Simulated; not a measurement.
# Al3As: one candidate of a structure search, part 2 of 2

The task: take a trial cell of Al3As to zero force and stress.

DFT PBE, scalar-relativistic, plane waves, PAW. Earlier steps stand in the parts before.

## 4. Full relaxation

The end of the coarse run is made exact in the group found at a tolerance of 0.06 Å and reduced to its primitive cell.

Contents of input.yaml:

```yaml
crystal:
  lattice:
    - [2.744379816, 0.0, 0.0]
    - [0.0, 2.744379816, 0.0]
    - [0.0, 0.0, 10.7148146638]
  atoms:
    - { symbol: Al, position: [0.0, 0.0, 0.7495483784] }
    - { symbol: Al, position: [0.0, 0.0, 0.2504516216] }
    - { symbol: Al, position: [0.0, 0.0, 0.5] }
    - { symbol: As, position: [0.0, 0.0, 0.0] }
basis:
  ecutwfc: 420
kpoints:
  mp_grid: { grid: [16, 16, 6] }
hamiltonian:
  xc: pbe
scf:
  occupations: { method: gaussian, width: 0.1 }
output:
  forces: true
  stress: true
  eigenvalues: true
relax:
  adjacent_minimum: "off"
  f_tol: 0.01
  max_steps: 80
  cell: { stress_tol: 0.05 }
```

The run is started by

```bash
> dft run input.yaml --threads 1 --pin off --max-ram 2560MiB --backend cpu --events-out ev --progress --plain --runs-dir out
```

Standard output (excerpt; [...] marks lines left out):

```text
Warning: RAYON_NUM_THREADS=1 ignored (pool sized by the plan → 1); use --threads N
[...]
Pseudopotentials: kind: paw
Pseudopotential: Al, paw, valence charge 3, recommended cutoff 420 eV (normal), Al.paw
Pseudopotential: As, paw, valence charge 15, recommended cutoff 420 eV (normal), As.paw
Functional definition: PBE
[...]
Crystal: 4 atoms, lattice volume = 80.700 Å³
Basis set: ecut = 420 eV, 1599 PW (Γ), exchange–correlation on 40×40×144 points (8 copies of the dense FFT grid, shifted against one another)
Bands: 16, of which v1, the nominal top of the filled ones, is band 12 counted from 1 (11 counted from 0)
Symmetry: 16 space group operations
Space group: P4/mmm (ITA 123), of the structure as read, at distance tolerance 4.3e-5 Å
k-points: 180 of 1536
[...]
SCF iter   1: F=—  HF=-6467.599716 eV  |F-HF|=—  |Δ(HF+E_count)|=         —  Δρ=2.87e-3  dr2=8.53e-2  ethr=1.77e-3  ⟨swp⟩=6.2  Hψ=16652  notcnv=0
[...]
  P = ⅓ Tr σ = -0.0140 GPa (-0.140 kbar)
--- Band table (eV; the first three rows and the last of 180) ---
  k-point 0: bands = ["-28.8791", "-28.7856", "-28.7506", "-28.7282", "-28.7282", "-6.6212", "-1.9091", "-1.5042", "1.2028", "2.1502", "7.2592", "8.0483", "11.8953", "11.8953", "15.0505", "15.2753"]
[...]
--- Relaxed structure (4 steps of the walk, 4 accepted, 1 SCFs on fresh bases) ---
  F+E_penalty+E_count = -6467.60235725 eV   max|allowed force component| = 2.381e-3 eV/Å   (the final SCF, on the basis selected at the relaxed cell)
  cell:  # Å, volume = 80.4173 Å³
    - [2.7308939771785314, -1.337760605725401e-34, 0.0]
    - [-1.337760605725401e-34, 2.7308939771785314, 0.0]
    - [0.0, 0.0, 10.783003438097312]
  atoms:
    - { symbol: Al, position: [-2.1930386753030566e-36, 5.4825966882576416e-37, 0.7531889322896108] }
    - { symbol: Al, position: [-2.1930386753030566e-36, 5.4825966882576416e-37, 0.24681106771038905] }
    - { symbol: Al, position: [6.579116025910665e-36, -1.0965193376519957e-36, 0.5] }
    - { symbol: As, position: [-2.1930386753045524e-36, 4.674743099933416e-49, 0.0] }
```

Wall time 52 s (1 thread of Arm Neoverse V2, shared host); peak memory 0.49 GiB.

Relaxation path:

```csv
step,E - E(step 1) (eV/cell),largest force component (eV/Å),pressure (GPa),volume (Å³)
1,0.0000,0.1930,-0.27,80.70
2,-0.0092,0.0056,0.21,80.15
3,-0.0097,0.0052,-0.02,80.43
4,-0.0098,0.0024,-0.01,80.42
5,-0.0097,0.0024,-0.01,80.42
```

Step 1 is the start. Step 5 repeats the geometry before it on a plane-wave basis chosen anew for that cell, so its energy need not be comparable with the rows above.

|  | before | after | change |
| --- | --- | --- | --- |
| a (Å) | 2.744 | 2.731 | -0.5 % |
| b (Å) | 2.744 | 2.731 | -0.5 % |
| c (Å) | 10.715 | 10.783 | +0.6 % |
| volume (Å³/atom) | 20.17 | 20.10 | -0.4 % |
| shortest distance (Å) | 2.674 | 2.661 | -0.5 % |
| space group (0.01 Å) | P4/mmm | P4/mmm | same |

The run keeps the 16 symmetry operations of the start, so it could not have lowered the symmetry.

## 5. Changed: mp_grid.grid [11, 11, 4], xc pbesol, ecutwfc left out

Edit input.yaml of step 4 so:

```diff
@@ -10,8 +10,6 @@
     - { symbol: As, position: [0.0, 0.0, 0.0] }
-basis:
-  ecutwfc: 420
 kpoints:
-  mp_grid: { grid: [16, 16, 6] }
+  mp_grid: { grid: [11, 11, 4] }
 hamiltonian:
-  xc: pbe
+  xc: pbesol
 scf:
@@ -20,4 +18,4 @@
   forces: true
+  eigenvalues: true
   stress: true
-  eigenvalues: true
 relax:
```

The run is started by

```bash
> dft run input.yaml --threads 1 --pin off --max-ram 2560MiB --backend cpu --events-out ev --progress --plain --runs-dir out
```

Standard output (excerpt; [...] marks lines left out):

```text
Warning: RAYON_NUM_THREADS=1 ignored (pool sized by the plan → 1); use --threads N
[...]
[... 3 set-up lines as earlier in the session ...]
Functional definition: PBEsol
[...]
Crystal: 4 atoms, lattice volume = 80.700 Å³
Basis set: ecut = 420 eV, 1599 PW (Γ), exchange–correlation on 40×40×144 points (8 copies of the dense FFT grid, shifted against one another)
Bands: 16, of which v1, the nominal top of the filled ones, is band 12 counted from 1 (11 counted from 0)
[... 2 set-up lines as earlier in the session ...]
k-points: 63 of 484
[...]
SCF iter   1: F=—  HF=-6385.550490 eV  |F-HF|=—  |Δ(HF+E_count)|=         —  Δρ=2.97e-3  dr2=5.70e-2  ethr=1.77e-3  ⟨swp⟩=6.1  Hψ=5805  notcnv=0
[...]
        0.000000       0.000000       0.004647
  P = ⅓ Tr σ = -0.0061 GPa (-0.061 kbar)
--- Band table (eV; the first three rows and the last of 63) ---
  k-point 0: bands = ["-28.7135", "-28.6089", "-28.5811", "-28.5531", "-28.5531", "-6.6548", "-1.8084", "-1.4446", "1.3753", "2.2186", "7.4748", "8.2590", "12.2223", "12.2223", "15.3547", "15.5622"]
[...]
--- Relaxed structure (4 steps of the walk, 4 accepted, 1 SCFs on fresh bases) ---
  F+E_penalty+E_count = -6385.57371116 eV   max|allowed force component| = 2.964e-3 eV/Å   (the final SCF, on the basis selected at the relaxed cell)
  cell:  # Å, volume = 78.1965 Å³
    - [2.704469953670577, 0.0, 0.0]
    - [0.0, 2.704469953670577, 0.0]
    - [0.0, 0.0, 10.691111048185677]
  atoms:
    - { symbol: Al, position: [-5.482596688259044e-37, -3.1164953999556116e-50, 0.7535053220640758] }
    - { symbol: Al, position: [-5.482596688259044e-37, -3.1164953999556116e-50, 0.24649467793592408] }
    - { symbol: Al, position: [3.837817681781144e-36, -3.1164953999556116e-50, 0.5] }
    - { symbol: As, position: [-2.741298344129335e-36, 9.349486199866834e-50, 0.0] }
```

Run time: 19 s. Hardware: 1 thread of Arm Neoverse V2, shared host; peak memory 0.37 GiB.

| run | ending | energy change | pressure (GPa) | gap (eV) | force (eV/Å) | cycles | time |
| --- | --- | --- | --- | --- | --- | --- | --- |
| step 4 | converged | - | 0.0 | 0.00 | 0.00 | - | 52 s |
| variant | converged | not comparable | 0.0 | 0.00 | 0.00 | - | 19 s |

Total energies don't compare across a change of functional; the final volume goes from 80.42 to 78.20 Å³. The k-point mesh changed too. Cost: 19 s against 52 s.

## 6. Outcome

This closing draws on all 2 parts. Changes of volume or cell count from the first structure of part 1.

| quantity | value |
| --- | --- |
| symmetry at the end (tolerance 0.05 Å) | space group P4/mmm (No. 123) |
| conventional cell | a = 2.731 Å, b = 2.731 Å, c = 10.783 Å, α = 90.00°, β = 90.00°, γ = 90.00° |
| volume | 20.10 Å³/atom |
| energy over the elements | +0.26 eV/atom |
| gap on the mesh | none (metal) |

What this shows: The space group P4/mmm (No. 123) is kept, and the volume per atom grows by 12.9 % from the first guess. The formation energy is positive, so the separate elements lie lower. No finished test with a distortion of lower symmetry is shown, so the end may be a saddle point. Where forces pass 15 eV/Å atoms stand far too close, the PAW spheres overlap strongly and those numbers are rough.
